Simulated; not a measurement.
# Ca2BPb: one candidate of a structure search, part 3 of 4

Aim: relax a trial structure of Ca2BPb and see where it ends.

DFT PBE, scalar-relativistic, plane waves, PAW. Earlier steps stand in the parts before.

## Step 4: Full relaxation

The end of the coarse run is made exact in the group found at a tolerance of 0.06 Å and reduced to its primitive cell.

The input, input.yaml:

```yaml
crystal:
  lattice:
    - [3.7845602035, 0.0, 0.0]
    - [0.0, 3.7845602035, 0.0]
    - [0.0, 0.0, 9.3224073826]
  atoms:
    - { symbol: Ca, position: [0.0, 0.0, 0.2874608344] }
    - { symbol: Ca, position: [0.0, 0.0, 0.7125391656] }
    - { symbol: B, position: [0.0, 0.0, 0.0] }
    - { symbol: Pb, position: [0.5, 0.5, 0.5] }
basis:
  ecutwfc: 420
kpoints:
  mp_grid: { grid: [12, 12, 6] }
hamiltonian:
  xc: pbe
scf:
  occupations: { method: gaussian, width: 0.1 }
output:
  forces: true
  stress: true
  eigenvalues: true
relax:
  adjacent_minimum: "off"
  f_tol: 0.01
  max_steps: 80
  cell: { stress_tol: 0.05 }
```

Launch:

```console
$ dft run input.yaml --threads 1 --pin off --max-ram 2048MiB --backend cpu --events-out ev --progress --plain --runs-dir out
```

Standard output:

```text
Warning: RAYON_NUM_THREADS=1 ignored (pool sized by the plan → 1); use --threads N
Engine: dft, aarch64-unknown-linux-gnu
Pseudopotentials: kind: paw
Pseudopotential: Ca, paw, valence charge 10, recommended cutoff 420 eV (normal), Ca.paw
Pseudopotential: B, paw, valence charge 3, recommended cutoff 420 eV (normal), B.paw
Pseudopotential: Pb, paw, valence charge 14, recommended cutoff 420 eV (normal), Pb.paw
Functional definition: PBE
  parameter kappa = 0.804
  parameter beta = 0.06672455060314922
  exchange = pbe_x(kappa = kappa, mu = beta*pi^2/3)
  correlation = pbe_c(beta = beta)
Crystal: 4 atoms, lattice volume = 133.524 Å³
Basis set: ecut = 420 eV, 2599 PW (Γ), exchange–correlation on 54×54×128 points (8 copies of the dense FFT grid, shifted against one another)
Bands: 23, of which v1, the nominal top of the filled ones, is band 19 counted from 1 (18 counted from 0)
Symmetry: 16 space group operations
Space group: P4/mmm (ITA 123), of the structure as read, at distance tolerance 5.1e-5 Å
k-points: 112 of 864
Non-local potential: Ca, projectors of the file, l = 0: 3, l = 1: 2, l = 2: 2
Non-local potential: B, projectors of the file, l = 0: 2, l = 1: 2, l = 2: 1
Non-local potential: Pb, projectors of the file, l = 0: 2, l = 1: 2, l = 2: 2, l = 3: 2
PAW form: soft (Blöchl's): semilocal exchange-correlation on the pseudo side does not see the compensation charge
PAW one-centre angular grid: Ca, 110 points (default); XC on 64 Gauss nodes
PAW one-centre angular grid: B, 110 points (default); XC on 64 Gauss nodes
PAW one-centre angular grid: Pb, 590 points (default); XC on 64 Gauss nodes
Initial density: superposition of atomic densities (neutral atoms: chi_scale 0, normalization atom), corrected by the library's trained network
Initial wavefunctions: pseudopotential atomic-orbital guess
Functional: x = pbe(κ = 0.804, μ = 0.2195149727645171), c = pbe(β = 0.06672455060314922)
SCF iter   1: F=—  HF=-15692.921610 eV  |F-HF|=—  |Δ(HF+E_count)|=         —  Δρ=6.70e-3  dr2=6.44e-1  ethr=1.77e-3  ⟨swp⟩=7.8  Hψ=13362  notcnv=0
preconditioner: auto → LDOS  [metal: Δε(μ)=0.013 eV  Ē_g=4.518 eV  σ=0.100 eV  W_gap=0.08  n_scr=26 (ndim 8)  ℏωp=10.7 eV  f_vac=0.022  D(μ)=5.82/eV (n_scr^D=56)  β→1.0]
SCF iter   2: F=—  HF=-15692.874329 eV  |F-HF|=—  |Δ(HF+E_count)|=   4.73e-2  Δρ=3.10e-3  dr2=3.17e-2  ethr=1.74e-3  ⟨swp⟩=1.6  Hψ=3560  notcnv=0  defer=7
SCF iter   3: F=—  HF=-15692.876527 eV  |F-HF|=—  |Δ(HF+E_count)|=   2.20e-3  Δρ=2.05e-3  dr2=1.97e-2  ethr=8.57e-5  ⟨swp⟩=2.0  Hψ=3515  notcnv=0  defer=13
SCF iter   4: F=—  HF=-15692.874902 eV  |F-HF|=—  |Δ(HF+E_count)|=   1.62e-3  Δρ=9.03e-4  dr2=2.06e-3  ethr=5.33e-5  ⟨swp⟩=2.1  Hψ=3636  notcnv=0  defer=13
SCF iter   5: F=—  HF=-15692.874794 eV  |F-HF|=—  |Δ(HF+E_count)|=   1.08e-4  Δρ=4.03e-4  dr2=3.50e-4  ethr=5.57e-6  ⟨swp⟩=2.0  Hψ=4412  notcnv=0  defer=13
SCF iter   6: F=—  HF=-15692.874824 eV  |F-HF|=—  |Δ(HF+E_count)|=   2.96e-5  Δρ=8.16e-5  dr2=9.91e-6  ethr=9.45e-7  ⟨swp⟩=2.0  Hψ=3147  notcnv=0  defer=13
SCF iter   7: F=—  HF=-15692.874838 eV  |F-HF|=—  |Δ(HF+E_count)|=   1.46e-5  Δρ=2.40e-5  dr2=9.69e-7  ethr=2.68e-8  ⟨swp⟩=2.0  Hψ=4456  notcnv=0  defer=10
SCF iter   8: F=—  HF=-15692.874839 eV  |F-HF|=—  |Δ(HF+E_count)|=   3.17e-7  Δρ=6.74e-6  dr2=1.11e-7  ethr=2.62e-9  ⟨swp⟩=2.0  Hψ=3729  notcnv=0  defer=10
SCF iter   9: F=-15692.874839 eV  HF=-15692.874839 eV  |F-HF|=3.09e-11  |Δ(HF+E_count)|=   1.63e-8  Δρ=2.04e-6  dr2=6.27e-9  ethr=2.70e-10  ⟨swp⟩=7.1  Hψ=11688  notcnv=0
SCF 1 converged in 9 iterations: F = -15692.874839 eV  dr2 = 6.27e-9
relax step   1: F+E_penalty+E_count = -15692.87483873 eV  Δ(F+E_penalty+E_count) = +0.000e0 eV  max|allowed force component| = 2.946e-1 eV/Å  Δτ_max = 0.0000 Å  P = -0.299 GPa  Ω = 133.524 Å³  (9 SCF iters, dr2 threshold 1.00e-7 eV, accepted)
Crystal: 4 atoms, lattice volume = 130.148 Å³
Basis set: ecut = 420 eV, 2519 PW (Γ), exchange–correlation on 54×54×128 points (8 copies of the dense FFT grid, shifted against one another)
Initial density: handed on by an earlier stage of this run
Initial wavefunctions: those handed on with the density
SCF iter   1: F=—  HF=-15693.177045 eV  |F-HF|=—  |Δ(HF+E_count)|=         —  Δρ=1.40e-2  dr2=2.50e0  ethr=3.10e-3  ⟨swp⟩=8.1  Hψ=13013  notcnv=0
preconditioner: auto → Kerker (q_TF=auto, 2.212 Å⁻¹)  [metal: Δε(μ)=0.010 eV  Ē_g=4.424 eV  σ=0.100 eV  W_gap=0.06  n_scr=26 (ndim 8)  ℏωp=10.8 eV  f_vac=0.005  D(μ)=5.03/eV (n_scr^D=46)]
SCF iter   2: F=—  HF=-15692.987588 eV  |F-HF|=—  |Δ(HF+E_count)|=   1.89e-1  Δρ=5.68e-3  dr2=6.12e-1  ethr=3.10e-3  ⟨swp⟩=1.9  Hψ=3631  notcnv=0  defer=9
SCF iter   3: F=—  HF=-15692.926646 eV  |F-HF|=—  |Δ(HF+E_count)|=   6.09e-2  Δρ=2.40e-3  dr2=6.27e-2  ethr=1.65e-3  ⟨swp⟩=2.1  Hψ=2882  notcnv=0  defer=22
SCF iter   4: F=—  HF=-15692.918069 eV  |F-HF|=—  |Δ(HF+E_count)|=   8.58e-3  Δρ=8.39e-4  dr2=3.32e-3  ethr=1.69e-4  ⟨swp⟩=2.2  Hψ=3801  notcnv=0  defer=23
SCF iter   5: F=—  HF=-15692.918244 eV  |F-HF|=—  |Δ(HF+E_count)|=   1.74e-4  Δρ=3.73e-4  dr2=5.08e-4  ethr=8.97e-6  ⟨swp⟩=1.9  Hψ=2777  notcnv=0  defer=23
SCF iter   6: F=—  HF=-15692.918326 eV  |F-HF|=—  |Δ(HF+E_count)|=   8.17e-5  Δρ=1.91e-4  dr2=3.72e-4  ethr=1.37e-6  ⟨swp⟩=2.0  Hψ=3091  notcnv=0  defer=23
SCF iter   7: F=—  HF=-15692.918379 eV  |F-HF|=—  |Δ(HF+E_count)|=   5.31e-5  Δρ=7.21e-5  dr2=2.55e-5  ethr=1.01e-6  ⟨swp⟩=1.4  Hψ=2627  notcnv=0  defer=23
SCF iter   8: F=—  HF=-15692.918385 eV  |F-HF|=—  |Δ(HF+E_count)|=   6.13e-6  Δρ=2.68e-5  dr2=5.23e-6  ethr=6.90e-8  ⟨swp⟩=2.2  Hψ=3272  notcnv=0  defer=23
SCF iter   9: F=-15692.918386 eV  HF=-15692.918385 eV  |F-HF|=1.31e-7  |Δ(HF+E_count)|=   6.81e-7  Δρ=9.67e-6  dr2=2.75e-7  ethr=1.08e-9  ⟨swp⟩=6.3  Hψ=12420  notcnv=0
SCF 2 converged in 9 iterations: F = -15692.918386 eV  dr2 = 2.75e-7
relax step   2: F+E_penalty+E_count = -15692.91838559 eV  Δ(F+E_penalty+E_count) = -4.355e-2 eV  max|allowed force component| = 1.054e-1 eV/Å  Δτ_max = 0.1268 Å  P = -0.234 GPa  Ω = 130.148 Å³  energy of the carried Pulay correction = +3.748e-4 eV  (9 SCF iters, dr2 threshold 4.00e-7 eV, accepted)
Crystal: 4 atoms, lattice volume = 127.069 Å³
Basis set: ecut = 420 eV, 2447 PW (Γ), exchange–correlation on 54×54×128 points (8 copies of the dense FFT grid, shifted against one another)
iter 1 solved again at ethr=2.36e-4 eV; its pass at ethr=3.10e-3 eV (dr2=8.72e-2 eV) is discarded
SCF iter   1: F=—  HF=-15692.944057 eV  |F-HF|=—  |Δ(HF+E_count)|=         —  Δρ=2.53e-3  dr2=8.83e-2  ethr=2.36e-4  ⟨swp⟩=1.0  Hψ=15835  notcnv=0
preconditioner: auto → Kerker (q_TF=auto, 2.221 Å⁻¹)  [metal: Δε(μ)=0.002 eV  Ē_g=4.524 eV  σ=0.100 eV  W_gap=0.01  n_scr=26 (ndim 8)  ℏωp=10.9 eV  f_vac=0.003  D(μ)=4.30/eV (n_scr^D=30)]
SCF iter   2: F=—  HF=-15692.937108 eV  |F-HF|=—  |Δ(HF+E_count)|=   6.95e-3  Δρ=1.51e-3  dr2=2.76e-2  ethr=2.36e-4  ⟨swp⟩=1.0  Hψ=2576  notcnv=0
SCF iter   3: F=—  HF=-15692.933287 eV  |F-HF|=—  |Δ(HF+E_count)|=   3.82e-3  Δρ=4.23e-4  dr2=2.47e-3  ethr=7.46e-5  ⟨swp⟩=2.0  Hψ=2825  notcnv=0
SCF iter   4: F=—  HF=-15692.933131 eV  |F-HF|=—  |Δ(HF+E_count)|=   1.56e-4  Δρ=1.93e-4  dr2=9.90e-5  ethr=6.68e-6  ⟨swp⟩=1.9  Hψ=2725  notcnv=0
SCF iter   5: F=—  HF=-15692.933206 eV  |F-HF|=—  |Δ(HF+E_count)|=   7.57e-5  Δρ=9.49e-5  dr2=9.09e-5  ethr=2.68e-7  ⟨swp⟩=2.0  Hψ=3193  notcnv=0
SCF iter   6: F=—  HF=-15692.933204 eV  |F-HF|=—  |Δ(HF+E_count)|=   2.74e-6  Δρ=2.83e-5  dr2=3.97e-6  ethr=2.46e-7  ⟨swp⟩=1.6  Hψ=2646  notcnv=0
SCF iter   7: F=—  HF=-15692.933204 eV  |F-HF|=—  |Δ(HF+E_count)|=   4.11e-7  Δρ=1.10e-5  dr2=4.01e-7  ethr=1.07e-8  ⟨swp⟩=2.3  Hψ=4150  notcnv=0
SCF iter   8: F=-15692.933204 eV  HF=-15692.933204 eV  |F-HF|=9.98e-9  |Δ(HF+E_count)|=   1.11e-7  Δρ=4.75e-6  dr2=6.04e-8  ethr=1.08e-9  ⟨swp⟩=6.0  Hψ=10312  notcnv=0
the search or the solves at the SCF's close seem to have found levels that the self-consistency loop had missed (the run counts 1). By its estimate they hold under 1e-12 electrons; where the run keeps them, the occupations were computed again with them
SCF 3 converged in 8 iterations: F = -15692.933204 eV  dr2 = 6.04e-8
relax step   3: F+E_penalty+E_count = -15692.93320417 eV  Δ(F+E_penalty+E_count) = -1.482e-2 eV  max|allowed force component| = 3.878e-3 eV/Å  Δτ_max = 0.0141 Å  P = -0.021 GPa  Ω = 127.069 Å³  energy of the carried Pulay correction = +7.249e-4 eV  (8 SCF iters, dr2 threshold 4.00e-7 eV, accepted)
Crystal: 4 atoms, lattice volume = 124.842 Å³
Basis set: ecut = 420 eV, 2405 PW (Γ), exchange–correlation on 54×54×128 points (8 copies of the dense FFT grid, shifted against one another)
iter 1 solved again at ethr=4.18e-4 eV; its pass at ethr=3.10e-3 eV (dr2=1.55e-1 eV) is discarded
SCF iter   1: F=—  HF=-15692.955462 eV  |F-HF|=—  |Δ(HF+E_count)|=         —  Δρ=3.33e-3  dr2=1.56e-1  ethr=4.18e-4  ⟨swp⟩=1.0  Hψ=15969  notcnv=0
preconditioner: auto → Kerker (q_TF=auto, 2.228 Å⁻¹)  [metal: Δε(μ)=0.017 eV  Ē_g=4.536 eV  σ=0.100 eV  W_gap=0.10  n_scr=26 (ndim 8)  ℏωp=11.0 eV  f_vac=0.001  D(μ)=3.93/eV (n_scr^D=26)]
SCF iter   2: F=—  HF=-15692.944048 eV  |F-HF|=—  |Δ(HF+E_count)|=   1.14e-2  Δρ=1.83e-3  dr2=5.13e-2  ethr=4.18e-4  ⟨swp⟩=1.0  Hψ=2576  notcnv=0
SCF iter   3: F=—  HF=-15692.937449 eV  |F-HF|=—  |Δ(HF+E_count)|=   6.60e-3  Δρ=5.73e-4  dr2=6.46e-3  ethr=1.39e-4  ⟨swp⟩=1.8  Hψ=2758  notcnv=0
SCF iter   4: F=—  HF=-15692.936761 eV  |F-HF|=—  |Δ(HF+E_count)|=   6.88e-4  Δρ=2.69e-4  dr2=2.00e-4  ethr=1.75e-5  ⟨swp⟩=1.9  Hψ=2812  notcnv=0
SCF iter   5: F=—  HF=-15692.936771 eV  |F-HF|=—  |Δ(HF+E_count)|=   9.88e-6  Δρ=1.16e-4  dr2=1.10e-4  ethr=5.40e-7  ⟨swp⟩=2.0  Hψ=3589  notcnv=0
SCF iter   6: F=—  HF=-15692.936820 eV  |F-HF|=—  |Δ(HF+E_count)|=   4.95e-5  Δρ=3.52e-5  dr2=2.93e-6  ethr=2.96e-7  ⟨swp⟩=1.7  Hψ=2689  notcnv=0
SCF iter   7: F=—  HF=-15692.936821 eV  |F-HF|=—  |Δ(HF+E_count)|=   1.20e-6  Δρ=1.37e-5  dr2=5.96e-7  ethr=7.91e-9  ⟨swp⟩=2.0  Hψ=4454  notcnv=0
SCF iter   8: F=-15692.936822 eV  HF=-15692.936822 eV  |F-HF|=1.74e-8  |Δ(HF+E_count)|=   2.50e-7  Δρ=5.37e-6  dr2=6.09e-8  ethr=5.19e-10  ⟨swp⟩=6.9  Hψ=12081  notcnv=0
SCF 4 converged in 8 iterations: F = -15692.936822 eV  dr2 = 6.09e-8
relax step   4: F+E_penalty+E_count = -15692.93682169 eV  Δ(F+E_penalty+E_count) = -3.618e-3 eV  max|allowed force component| = 5.644e-3 eV/Å  Δτ_max = 0.0314 Å  P = +0.061 GPa  Ω = 124.842 Å³  energy of the carried Pulay correction = +9.835e-4 eV  (8 SCF iters, dr2 threshold 1.92e-7 eV, accepted)
Crystal: 4 atoms, lattice volume = 125.296 Å³
Basis set: ecut = 420 eV, 2417 PW (Γ), exchange–correlation on 54×54×128 points (8 copies of the dense FFT grid, shifted against one another)
iter 1 solved again at ethr=4.11e-6 eV; its pass at ethr=3.10e-3 eV (dr2=1.52e-3 eV) is discarded
SCF iter   1: F=—  HF=-15692.936978 eV  |F-HF|=—  |Δ(HF+E_count)|=         —  Δρ=3.45e-4  dr2=1.62e-3  ethr=4.11e-6  ⟨swp⟩=2.2  Hψ=15089  notcnv=0
preconditioner: auto → Kerker (q_TF=auto, 2.226 Å⁻¹)  [metal: Δε(μ)=0.006 eV  Ē_g=4.590 eV  σ=0.100 eV  W_gap=0.03  n_scr=26 (ndim 8)  ℏωp=11.0 eV  f_vac=0.001  D(μ)=4.26/eV (n_scr^D=30)]
SCF iter   2: F=—  HF=-15692.936854 eV  |F-HF|=—  |Δ(HF+E_count)|=   1.25e-4  Δρ=1.68e-4  dr2=3.39e-4  ethr=4.11e-6  ⟨swp⟩=1.0  Hψ=2576  notcnv=0
SCF iter   3: F=—  HF=-15692.936802 eV  |F-HF|=—  |Δ(HF+E_count)|=   5.13e-5  Δρ=7.14e-5  dr2=8.85e-5  ethr=9.17e-7  ⟨swp⟩=1.8  Hψ=2798  notcnv=0
SCF iter   4: F=—  HF=-15692.936844 eV  |F-HF|=—  |Δ(HF+E_count)|=   4.17e-5  Δρ=2.44e-5  dr2=2.02e-6  ethr=2.39e-7  ⟨swp⟩=1.9  Hψ=2795  notcnv=0
SCF iter   5: F=—  HF=-15692.936847 eV  |F-HF|=—  |Δ(HF+E_count)|=   3.45e-6  Δρ=1.21e-5  dr2=8.04e-7  ethr=5.47e-9  ⟨swp⟩=2.1  Hψ=4059  notcnv=0
SCF iter   6: F=—  HF=-15692.936847 eV  |F-HF|=—  |Δ(HF+E_count)|=   5.52e-8  Δρ=4.80e-6  dr2=7.92e-8  ethr=2.17e-9  ⟨swp⟩=2.5  Hψ=4337  notcnv=0
SCF iter   7: F=-15692.936847 eV  HF=-15692.936847 eV  |F-HF|=8.37e-10  |Δ(HF+E_count)|=   2.67e-9  Δρ=1.56e-6  dr2=8.26e-9  ethr=3.07e-11  ⟨swp⟩=5.6  Hψ=9360  notcnv=0
SCF 5 converged in 7 iterations: F = -15692.936847 eV  dr2 = 8.26e-9
relax step   5: F+E_penalty+E_count = -15692.93684725 eV  Δ(F+E_penalty+E_count) = -2.557e-5 eV  max|allowed force component| = 3.023e-3 eV/Å  Δτ_max = 0.0019 Å  P = -0.005 GPa  Ω = 125.296 Å³  energy of the carried Pulay correction = +9.304e-4 eV  (7 SCF iters, dr2 threshold 1.14e-8 eV, accepted)
Basis set: ecut = 420 eV, 2417 PW (Γ), exchange–correlation on 50×50×144 points (8 copies of the dense FFT grid, shifted against one another)
Initial wavefunctions: pseudopotential atomic-orbital guess (no wavefunctions were taken with the density)
iter 1 solved again at ethr=4.22e-7 eV; its pass at ethr=3.10e-3 eV (dr2=1.56e-4 eV) is discarded
SCF iter   1: F=—  HF=-15692.936397 eV  |F-HF|=—  |Δ(HF+E_count)|=         —  Δρ=7.67e-5  dr2=1.03e-6  ethr=4.22e-7  ⟨swp⟩=3.4  Hψ=20865  notcnv=0
preconditioner: auto → Kerker (q_TF=auto, 2.226 Å⁻¹)  [metal: Δε(μ)=0.007 eV  Ē_g=4.584 eV  σ=0.100 eV  W_gap=0.04  n_scr=26 (ndim 8)  ℏωp=11.0 eV  f_vac=0.001  D(μ)=4.21/eV (n_scr^D=26)]
SCF iter   2: F=—  HF=-15692.936386 eV  |F-HF|=—  |Δ(HF+E_count)|=   1.04e-5  Δρ=4.01e-5  dr2=2.71e-7  ethr=2.78e-9  ⟨swp⟩=2.2  Hψ=4666  notcnv=0
SCF iter   3: F=—  HF=-15692.936388 eV  |F-HF|=—  |Δ(HF+E_count)|=   1.76e-6  Δρ=2.95e-6  dr2=5.78e-9  ethr=7.33e-10  ⟨swp⟩=2.2  Hψ=4601  notcnv=0
SCF iter   4: F=—  HF=-15692.936388 eV  |F-HF|=—  |Δ(HF+E_count)|=   8.05e-9  Δρ=7.51e-7  dr2=3.83e-9  ethr=1.56e-11  ⟨swp⟩=2.0  Hψ=3242  notcnv=0
SCF iter   5: F=—  HF=-15692.936388 eV  |F-HF|=—  |Δ(HF+E_count)|=  2.00e-11  Δρ=3.83e-7  dr2=9.25e-10  ethr=1.03e-11  ⟨swp⟩=1.6  Hψ=2649  notcnv=0
SCF iter   6: F=—  HF=-15692.936388 eV  |F-HF|=—  |Δ(HF+E_count)|=  1.56e-10  Δρ=1.47e-7  dr2=1.87e-10  ethr=2.50e-12  ⟨swp⟩=2.0  Hψ=3074  notcnv=0
SCF iter   7: F=-15692.936388 eV  HF=-15692.936388 eV  |F-HF|=9.09e-12  |Δ(HF+E_count)|=  2.36e-11  Δρ=4.38e-8  dr2=2.69e-12  ethr=1.00e-12  ⟨swp⟩=5.2  Hψ=8663  notcnv=0
SCF 6 converged in 7 iterations: F = -15692.936388 eV  dr2 = 2.69e-12
relax step   6: F+E_penalty+E_count = -15692.93638789 eV  Δ(F+E_penalty+E_count) = +4.594e-4 eV  max|allowed force component| = 2.882e-3 eV/Å  Δτ_max = 0.0000 Å  P = -0.007 GPa  Ω = 125.296 Å³  stress off target by 9.19e-3 GPa  SCF on the basis re-selected at this cell (its energy is not comparable with the rows above)  (7 SCF iters)
basis re-selected at this cell: Δ(F+E_penalty+E_count) = +4.594e-4 eV, ΔP = -0.002 GPa vs the last step (what re-selecting the basis moved, of the pressure what is left beyond the Pulay correction that the steps carried, after the strain that the cell walked since its last selection, with what the two solves' SCF thresholds leave and, on support functions, any second-order correction that the steps lacked; it is no measure of the basis error at this ecutwfc). The dense FFT grid was sized anew with the basis: this SCF ran on 25×25×72 points, the steps before it on 27×27×64, so part of this shift can come from that change (see relax.cell in the input reference). This SCF's stress stands 9.19e-3 GPa from its target on what of the cell is left free (relax.cell.stress_tol is 5.00e-2 GPa) and its largest allowed force component is 2.88e-3 eV/Å (relax.f_tol is 1.00e-2 eV/Å): within both
SCF converged after 7 iterations
Free energy (F): -15692.936388 eV
Harris-Foulkes:  -15692.936388 eV  (|F-HF|=9.09e-12)
Internal energy: -15692.915361 eV  (E = F + TS)
E sigma→0 (E₀):  -15692.925874 eV
Entropy (-TS):   -0.021027 eV (-5.257 meV/atom)
Fermi energy:    5.951984 eV
--- Per-component energies (eV) ---
  E_band       = -419.001287
  E_kinetic    = 881.865650
  E_local      = -3744.150831  (includes V_loc(G=0)·N_el)
  E_nonlocal   = 492.122679
  E_hartree    = 1463.951691
  E_xc         = -521.440382
  E_vxc        = -505.386863  (∫ρ·V_xc dr)
  E_paw        = -12203.519018  (= ΣΔE_a)
  E_vpaw       = -471.355339  (= ΣTr[D̂ρ^β])
  E_aug_tail   = 0.000037  (compensation charges beyond the density's cutoff)
  E_ewald      = -2061.745187
  E_smearing   = -0.021027  (= −TS)
  E_closure    = -0.000000  (closes the sum)
  Σ components = -15692.936388   (vs F -15692.936388, Δ=0.00e0)
--- Forces (eV/Å), atoms counted from 1 ---
  atom   1  Ca     0.00000000    -0.00000000    -0.00288180
  atom   2  Ca     0.00000000     0.00000000     0.00288180
  atom   3  B     -0.00000000     0.00000000     0.00000000
  atom   4  Pb    -0.00000000    -0.00000000     0.00000000
  max |Σ_I F_I| component: 2.60e-18 eV/Å
--- Stress (GPa, compression-positive) ---
       -0.009187      -0.000000       0.000000
       -0.000000      -0.009187       0.000000
        0.000000       0.000000      -0.003614
  P = ⅓ Tr σ = -0.0073 GPa (-0.073 kbar)
--- Band table (eV; the first three rows and the last of 112) ---
  k-point 0: bands = ["-35.5756", "-35.5751", "-16.5666", "-16.5666", "-16.5662", "-16.5662", "-16.5217", "-16.5031", "-10.8779", "-10.6961", "-10.6739", "-10.6509", "-10.6509", "-3.8157", "0.1932", "2.4100", "5.4087", "5.6134", "7.2929", "7.3803", "7.8485", "7.8485", "8.1748"]
  k-point 1: bands = ["-35.5756", "-35.5751", "-16.5666", "-16.5666", "-16.5662", "-16.5662", "-16.5212", "-16.5036", "-10.8779", "-10.6961", "-10.6739", "-10.6509", "-10.6509", "-3.8147", "0.1717", "2.4917", "5.0366", "5.9237", "7.2970", "7.3758", "7.8865", "7.8865", "8.1494"]
  k-point 2: bands = ["-35.5756", "-35.5751", "-16.5667", "-16.5667", "-16.5661", "-16.5661", "-16.5202", "-16.5046", "-10.8779", "-10.6961", "-10.6739", "-10.6509", "-10.6509", "-3.8126", "0.1309", "2.6749", "4.6279", "6.1880", "7.3071", "7.3650", "7.9981", "7.9981", "8.0978"]
  k-point 111: bands = ["-35.5480", "-35.5476", "-16.7189", "-16.7189", "-16.7175", "-16.7175", "-16.4776", "-16.4661", "-10.8181", "-10.7185", "-10.7185", "-10.5763", "-10.5576", "-0.9559", "1.9330", "3.8168", "3.8168", "4.9537", "5.8890", "5.8890", "6.0987", "7.4237", "8.5199"]
--- Relaxed structure (5 steps of the walk, 5 accepted, 1 SCFs on fresh bases) ---
  F+E_penalty+E_count = -15692.93638789 eV   max|allowed force component| = 2.882e-3 eV/Å   (the final SCF, on the basis selected at the relaxed cell)
  cell:  # Å, volume = 125.2964 Å³
    - [3.597602627612142, -2.780807187513823e-33, -1.9251742067403392e-33]
    - [-3.351229174696146e-33, 3.597602627612142, -4.955541013646428e-33]
    - [-2.985849068175598e-33, -1.2206853543423767e-32, 9.680824141257514]
  atoms:
    - { symbol: Ca, position: [-7.325252414839232e-35, -1.1569326744739305e-34, 0.2691932390848847] }
    - { symbol: Ca, position: [3.3386055442937553e-34, -1.1569326744739305e-34, 0.7308067609151152] }
    - { symbol: B, position: [-3.2506428796108155e-33, -5.367213438281121e-35, 1.3454169302538808e-35] }
    - { symbol: Pb, position: [0.5, 0.5, 0.49999999999999994] }
```

Wall time 2.3 min (1 thread of Arm Neoverse V2, shared host); peak memory 0.57 GiB.

Step by step:

| step | E - E(step 1) (eV/cell) | largest force component (eV/Å) | pressure (GPa) | volume (Å³) |
| --- | --- | --- | --- | --- |
| 1 | 0.0000 | 0.2946 | -0.30 | 133.52 |
| 2 | -0.0435 | 0.1054 | -0.23 | 130.15 |
| 3 | -0.0584 | 0.0039 | -0.02 | 127.07 |
| 4 | -0.0620 | 0.0056 | 0.06 | 124.84 |
| 5 | -0.0620 | 0.0030 | -0.01 | 125.30 |
| 6 | -0.0615 | 0.0029 | -0.01 | 125.30 |

Step 1 is the start. Step 6 repeats the geometry before it on a plane-wave basis chosen anew for that cell, so its energy need not be comparable with the rows above.

|  | before | after | change |
| --- | --- | --- | --- |
| a (Å) | 3.785 | 3.598 | -4.9 % |
| b (Å) | 3.785 | 3.598 | -4.9 % |
| c (Å) | 9.322 | 9.681 | +3.8 % |
| volume (Å³/atom) | 33.38 | 31.32 | -6.2 % |
| shortest distance (Å) | 2.680 | 2.606 | -2.8 % |
| space group (0.01 Å) | P4/mmm | P4/mmm | same |

Forces and stress were held to the start's 16 operations: a distortion of lower symmetry was not tested.

(Continued in part 4 of 4.)
